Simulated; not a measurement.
**ThSO: a line through an energy map**

How does the energy of ThSO (P4/nmm, No. 129; 6 atoms in the cell) vary with volume per atom at fixed shape, at shift of S5 along [0 0 1] = 0.12 Å?

Method: DFT PBE, scalar-relativistic, plane waves, PAW.

71 further runs of the same task are left out: 71 set aside as unsound or not needed.

## Step 1: The starting structure

The structure is tetragonal, space group P4/nmm (No. 129). The conventional cell has a = 3.978 Å, b = 3.978 Å, c = 6.788 Å, α = 90.00°, β = 90.00°, γ = 90.00°. Th (site symmetry 4mm) is surrounded by 4 O at 2.41 Å and 5 S at 2.97 to 3.02 Å. Around O (site symmetry -4m2) lie 4 Th at 2.41 Å. S (site symmetry 4mm) has 5 Th at 2.97 to 3.02 Å as nearest neighbours.

Structure file:

```cif
data_structure
_symmetry_space_group_name_H-M 'P4/nmm:1'
_symmetry_Int_Tables_number 129
_cell_length_a 3.9777
_cell_length_b 3.9777
_cell_length_c 6.7881
_cell_angle_alpha 90.000
_cell_angle_beta 90.000
_cell_angle_gamma 90.000
_cell_volume 107.40
loop_
_atom_site_label
_atom_site_type_symbol
_atom_site_symmetry_multiplicity
_atom_site_Wyckoff_symbol
_atom_site_fract_x
_atom_site_fract_y
_atom_site_fract_z
_atom_site_occupancy
Th1 Th 2 c 0.50000 0.00000 0.19983 1
O1 O 2 a 0.00000 0.00000 0.00000 1
S1 S 2 c 0.50000 0.00000 0.63809 1
```

It is the result of an earlier relaxation at this level (volume 17.90 Å³/atom; gap on the mesh: 1.13 eV).

## Step 2: What is varied

Atoms count from 1 in the order of the input.

The energy is mapped over a free internal coordinate and the cell.

- shift of S5 along [0 0 1], its symmetry partners moved as symmetry demands (measured in the relaxed cell): 11 values from −0.15 to 0.15 Å
- volume per atom at fixed shape: 11 values from 16.778 to 20.520 Å³

Nothing else is relaxed (all other coordinates fixed). Energies count from the relaxed crystal. Points are written as (first, second).

## Step 3: Point (0.12 Å, 16.778 Å³)

Contents of input.yaml:

```yaml
crystal:
  lattice:
    - [3.8927647473, 0.0, 0.0]
    - [0.0, 3.8927647473, 0.0]
    - [0.0, 0.0, 6.643166281]
  atoms:
    - { symbol: Th, position: [0.5, 0.0, 0.1998318919] }
    - { symbol: Th, position: [0.0, 0.5, 0.8001681081] }
    - { symbol: O, position: [0.0, 0.0, 0.0] }
    - { symbol: O, position: [0.5, 0.5, 0.0] }
    - { symbol: S, position: [0.5, 0.0, 0.6557701022] }
    - { symbol: S, position: [0.0, 0.5, 0.3442298978] }
basis:
  ecutwfc: 420
kpoints:
  mp_grid: { grid: [8, 8, 4] }
hamiltonian:
  xc: pbe
scf:
  occupations: { method: gaussian, width: 0.05 }
output:
  forces: true
  stress: true
  eigenvalues: true
```

The run is started by

```console
$ dft run input.yaml --threads 4 --pin off --max-ram 10240MiB --backend cpu --events-out ev --progress --plain --runs-dir out
```

Standard output (excerpt; [...] marks lines left out):

```text
Warning: RAYON_NUM_THREADS=4 ignored (pool sized by the plan → 4); use --threads N
[...]
Pseudopotentials: kind: paw
Pseudopotential: Th, paw, valence charge 12, recommended cutoff 420 eV (normal), Th.paw
Pseudopotential: O, paw, valence charge 6, recommended cutoff 420 eV (normal), O.paw
Pseudopotential: S, paw, valence charge 6, recommended cutoff 420 eV (normal), S.paw
Functional definition: PBE
[...]
Crystal: 6 atoms, lattice volume = 100.668 Å³
Basis set: ecut = 420 eV, 1967 PW (Γ), exchange–correlation on 54×54×90 points (8 copies of the dense FFT grid, shifted against one another)
Bands: 30, of which v1, the nominal top of the filled ones, is band 24 counted from 1 (23 counted from 0)
Symmetry: 16 space group operations
Space group: P4/nmm (ITA 129), of the structure as read, at distance tolerance 4.7e-5 Å
k-points: 45 of 256
[...]
SCF iter   1: F=—  HF=-29419.196871 eV  |F-HF|=—  |Δ(HF+E_count)|=         —  Δρ=4.89e-3  dr2=1.06e-2  ethr=1.77e-3  ⟨swp⟩=5.8  Hψ=6222  notcnv=0
[...]
SCF iter   6: F=-29419.206591 eV  HF=-29419.206591 eV  |F-HF|=1.25e-8  |Δ(HF+E_count)|=   9.69e-7  Δρ=6.00e-6  dr2=3.19e-8  ethr=2.08e-10  ⟨swp⟩=11.7  Hψ=7282  notcnv=0
[...]
SCF converged after 6 iterations
Free energy (F): -29419.206591 eV
[...]
E sigma→0 (E₀):  -29419.206591 eV
Fermi energy:    13.787922 eV
[...]
--- Forces (eV/Å), atoms counted from 1 ---
  atom   1  Th     0.00000000     0.00000000     0.46132896
  atom   2  Th     0.00000000     0.00000000    -0.46132896
  atom   3  O      0.00000000     0.00000000     0.00000000
  atom   4  O      0.00000000     0.00000000    -0.00000000
  atom   5  S      0.00000000     0.00000000    -1.16881988
  atom   6  S      0.00000000     0.00000000     1.16881988
[...]
--- Stress (GPa, compression-positive) ---
       12.563334       0.000000       0.000000
        0.000000      12.563334       0.000000
        0.000000       0.000000       9.864016
  P = ⅓ Tr σ = 11.6636 GPa (116.636 kbar)
--- Band table (eV; the first three rows and the last of 45) ---
[...]
```

Wall time 2.6 s (4 threads of Arm Neoverse V1, shared host); peak memory 0.47 GiB.

On the map this point reads 61 meV/atom.

## Step 4: Grid point (0.12 Å, 17.152 Å³)

input.yaml, as its differences from that of step 3:

```diff
@@ -2,5 +2,5 @@
   lattice:
-    - [3.8927647473, 0.0, 0.0]
-    - [0.0, 3.8927647473, 0.0]
-    - [0.0, 0.0, 6.643166281]
+    - [3.9214771127, 0.0, 0.0]
+    - [0.0, 3.9214771127, 0.0]
+    - [0.0, 0.0, 6.6921651366]
   atoms:
```

The run is started by

```console
$ dft run input.yaml --threads 4 --pin off --max-ram 10240MiB --backend cpu --events-out ev --progress --plain --runs-dir out
```

Standard output (excerpt; [...] marks lines left out):

```text
Warning: RAYON_NUM_THREADS=4 ignored (pool sized by the plan → 4); use --threads N
[...]
[... 5 set-up lines as earlier in the session ...]
[...]
Crystal: 6 atoms, lattice volume = 102.912 Å³
Basis set: ecut = 420 eV, 2047 PW (Γ), exchange–correlation on 54×54×90 points (8 copies of the dense FFT grid, shifted against one another)
Bands: 30, of which v1, the nominal top of the filled ones, is band 24 counted from 1 (23 counted from 0)
[... 2 set-up lines as earlier in the session ...]
k-points: 45 of 256
[...]
SCF iter   1: F=—  HF=-29419.331161 eV  |F-HF|=—  |Δ(HF+E_count)|=         —  Δρ=4.80e-3  dr2=1.03e-2  ethr=1.77e-3  ⟨swp⟩=5.6  Hψ=6209  notcnv=0
[...]
SCF iter   6: F=-29419.341023 eV  HF=-29419.341023 eV  |F-HF|=1.02e-8  |Δ(HF+E_count)|=   1.00e-6  Δρ=5.54e-6  dr2=2.80e-8  ethr=2.08e-10  ⟨swp⟩=11.7  Hψ=7207  notcnv=0
[...]
SCF converged after 6 iterations
Free energy (F): -29419.341023 eV
[...]
E sigma→0 (E₀):  -29419.341023 eV
Fermi energy:    13.429163 eV
[...]
--- Forces (eV/Å), atoms counted from 1 ---
  atom   1  Th     0.00000000     0.00000000     0.20434921
  atom   2  Th     0.00000000     0.00000000    -0.20434921
  atom   3  O      0.00000000     0.00000000     0.00000000
  atom   4  O      0.00000000     0.00000000     0.00000000
  atom   5  S      0.00000000     0.00000000    -1.09100215
  atom   6  S      0.00000000     0.00000000     1.09100215
[...]
--- Stress (GPa, compression-positive) ---
        8.242688       0.000000       0.000000
        0.000000       8.242688       0.000000
        0.000000       0.000000       6.282104
  P = ⅓ Tr σ = 7.5892 GPa (75.892 kbar)
--- Band table (eV; the first three rows and the last of 45) ---
[...]
```

Wall time 2.8 s (4 threads of Arm Neoverse V1, shared host); peak memory 0.48 GiB.

That is 38 meV/atom from the zero.

## Step 5: The run at (0.12 Å, 17.526 Å³)

input.yaml, as its differences from that of step 4:

```diff
@@ -2,5 +2,5 @@
   lattice:
-    - [3.9214771127, 0.0, 0.0]
-    - [0.0, 3.9214771127, 0.0]
-    - [0.0, 0.0, 6.6921651366]
+    - [3.9497750709, 0.0, 0.0]
+    - [0.0, 3.9497750709, 0.0]
+    - [0.0, 0.0, 6.7404567888]
   atoms:
```

The run is started by

```console
$ dft run input.yaml --threads 4 --pin off --max-ram 10240MiB --backend cpu --events-out ev --progress --plain --runs-dir out
```

Standard output (excerpt; [...] marks lines left out):

```text
[...]
SCF converged after 6 iterations
Free energy (F): -29419.421173 eV
[...]
E sigma→0 (E₀):  -29419.421173 eV
Fermi energy:    13.084347 eV
[...]
--- Forces (eV/Å), atoms counted from 1 ---
  atom   1  Th    -0.00000000     0.00000000    -0.03205824
  atom   2  Th     0.00000000     0.00000000     0.03205824
  atom   3  O      0.00000000     0.00000000    -0.00000000
  atom   4  O     -0.00000000     0.00000000     0.00000000
  atom   5  S      0.00000000     0.00000000    -1.01867360
  atom   6  S     -0.00000000     0.00000000     1.01867360
[...]
--- Stress (GPa, compression-positive) ---
        4.369376       0.000000      -0.000000
        0.000000       4.369376      -0.000000
       -0.000000       0.000000       3.065693
  P = ⅓ Tr σ = 3.9348 GPa (39.348 kbar)
--- Band table (eV; the first three rows and the last of 45) ---
[...]
```

It took 2.8 s on 4 threads of Arm Neoverse V1, shared host; peak memory 0.48 GiB.

That is 25 meV/atom from the zero.

## Step 6: Point (0.12 Å, 17.900 Å³)

input.yaml, as its differences from that of step 5:

```diff
@@ -2,5 +2,5 @@
   lattice:
-    - [3.9497750709, 0.0, 0.0]
-    - [0.0, 3.9497750709, 0.0]
-    - [0.0, 0.0, 6.7404567888]
+    - [3.9776974457, 0.0, 0.0]
+    - [0.0, 3.9776974457, 0.0]
+    - [0.0, 0.0, 6.7881074924]
   atoms:
```

The run is started by

```console
$ dft run input.yaml --threads 4 --pin off --max-ram 10240MiB --backend cpu --events-out ev --progress --plain --runs-dir out
```

Standard output (excerpt; [...] marks lines left out):

```text
[...]
SCF converged after 6 iterations
Free energy (F): -29419.452900 eV
[...]
E sigma→0 (E₀):  -29419.452900 eV
Fermi energy:    12.752265 eV
[...]
--- Forces (eV/Å), atoms counted from 1 ---
  atom   1  Th    -0.00000000     0.00000000    -0.24966841
  atom   2  Th     0.00000000     0.00000000     0.24966841
  atom   3  O      0.00000000     0.00000000    -0.00000000
  atom   4  O     -0.00000000     0.00000000     0.00000000
  atom   5  S      0.00000000     0.00000000    -0.95130328
  atom   6  S     -0.00000000     0.00000000     0.95130328
[...]
--- Stress (GPa, compression-positive) ---
        0.895732       0.000000      -0.000000
        0.000000       0.895732      -0.000000
       -0.000000      -0.000000       0.175820
  P = ⅓ Tr σ = 0.6558 GPa (6.558 kbar)
--- Band table (eV; the first three rows and the last of 45) ---
[...]
```

Wall time 2.9 s (4 threads of Arm Neoverse V1, shared host); peak memory 0.48 GiB.

Energy on the map's scale: 20 meV/atom.

## Step 7: The run at (0.12 Å, 18.649 Å³)

input.yaml, as its differences from that of step 6:

```diff
@@ -2,5 +2,5 @@
   lattice:
-    - [3.9776974457, 0.0, 0.0]
-    - [0.0, 3.9776974457, 0.0]
-    - [0.0, 0.0, 6.7881074924]
+    - [4.0323969565, 0.0, 0.0]
+    - [0.0, 4.0323969565, 0.0]
+    - [0.0, 0.0, 6.8814545014]
   atoms:
```

The run is started by

```console
$ dft run input.yaml --threads 4 --pin off --max-ram 10240MiB --backend cpu --events-out ev --progress --plain --runs-dir out
```

Standard output (excerpt; [...] marks lines left out):

```text
[...]
SCF converged after 6 iterations
Free energy (F): -29419.390301 eV
[...]
E sigma→0 (E₀):  -29419.390301 eV
Fermi energy:    12.124044 eV
[...]
--- Forces (eV/Å), atoms counted from 1 ---
  atom   1  Th     0.00000000     0.00000000    -0.63434114
  atom   2  Th     0.00000000     0.00000000     0.63434114
  atom   3  O      0.00000000     0.00000000     0.00000000
  atom   4  O      0.00000000     0.00000000    -0.00000000
  atom   5  S      0.00000000     0.00000000    -0.82993342
  atom   6  S      0.00000000     0.00000000     0.82993342
[...]
--- Stress (GPa, compression-positive) ---
       -5.005185       0.000000       0.000000
        0.000000      -5.005185       0.000000
        0.000000       0.000000      -4.748346
  P = ⅓ Tr σ = -4.9196 GPa (-49.196 kbar)
--- Band table (eV; the first three rows and the last of 45) ---
[...]
```

Run time: 2.9 s. Hardware: 4 threads of Arm Neoverse V1, shared host; peak memory 0.49 GiB.

On the map this point reads 30 meV/atom.

## Step 8: Point (0.12 Å, 19.023 Å³)

input.yaml, as its differences from that of step 7:

```diff
@@ -2,5 +2,5 @@
   lattice:
-    - [4.0323969565, 0.0, 0.0]
-    - [0.0, 4.0323969565, 0.0]
-    - [0.0, 0.0, 6.8814545014]
+    - [4.0591749017, 0.0, 0.0]
+    - [0.0, 4.0591749017, 0.0]
+    - [0.0, 0.0, 6.9271521878]
   atoms:
```

The run is started by

```console
$ dft run input.yaml --threads 4 --pin off --max-ram 10240MiB --backend cpu --events-out ev --progress --plain --runs-dir out
```

Standard output (excerpt; [...] marks lines left out):

```text
Warning: RAYON_NUM_THREADS=4 ignored (pool sized by the plan → 4); use --threads N
[...]
[... 5 set-up lines as earlier in the session ...]
[...]
Crystal: 6 atoms, lattice volume = 114.138 Å³
Basis set: ecut = 420 eV, 2239 PW (Γ), exchange–correlation on 60×60×96 points (8 copies of the dense FFT grid, shifted against one another)
Bands: 30, of which v1, the nominal top of the filled ones, is band 24 counted from 1 (23 counted from 0)
[... 1 set-up line as earlier in the session ...]
Space group: P4/nmm (ITA 129), of the structure as read, at distance tolerance 4.9e-5 Å
k-points: 45 of 256
[...]
SCF iter   1: F=—  HF=-29419.293694 eV  |F-HF|=—  |Δ(HF+E_count)|=         —  Δρ=4.53e-3  dr2=9.49e-3  ethr=1.77e-3  ⟨swp⟩=5.2  Hψ=5987  notcnv=0
[...]
SCF iter   6: F=-29419.304622 eV  HF=-29419.304622 eV  |F-HF|=3.07e-8  |Δ(HF+E_count)|=   9.15e-7  Δρ=6.34e-6  dr2=3.61e-8  ethr=2.08e-10  ⟨swp⟩=11.9  Hψ=6962  notcnv=0
[...]
SCF converged after 6 iterations
Free energy (F): -29419.304622 eV
[...]
E sigma→0 (E₀):  -29419.304622 eV
Fermi energy:    11.826778 eV
[...]
--- Forces (eV/Å), atoms counted from 1 ---
  atom   1  Th     0.00000000     0.00000000    -0.80419662
  atom   2  Th     0.00000000     0.00000000     0.80419662
  atom   3  O      0.00000000     0.00000000     0.00000000
  atom   4  O      0.00000000     0.00000000    -0.00000000
  atom   5  S      0.00000000     0.00000000    -0.77521752
  atom   6  S      0.00000000     0.00000000     0.77521752
[...]
--- Stress (GPa, compression-positive) ---
       -7.500815       0.000000       0.000000
        0.000000      -7.500815       0.000000
        0.000000       0.000000      -6.835732
  P = ⅓ Tr σ = -7.2791 GPa (-72.791 kbar)
--- Band table (eV; the first three rows and the last of 45) ---
[...]
```

Wall time 2.8 s (4 threads of Arm Neoverse V1, shared host); peak memory 0.5 GiB.

That is 44 meV/atom from the zero.

[end of part 1 of 2]
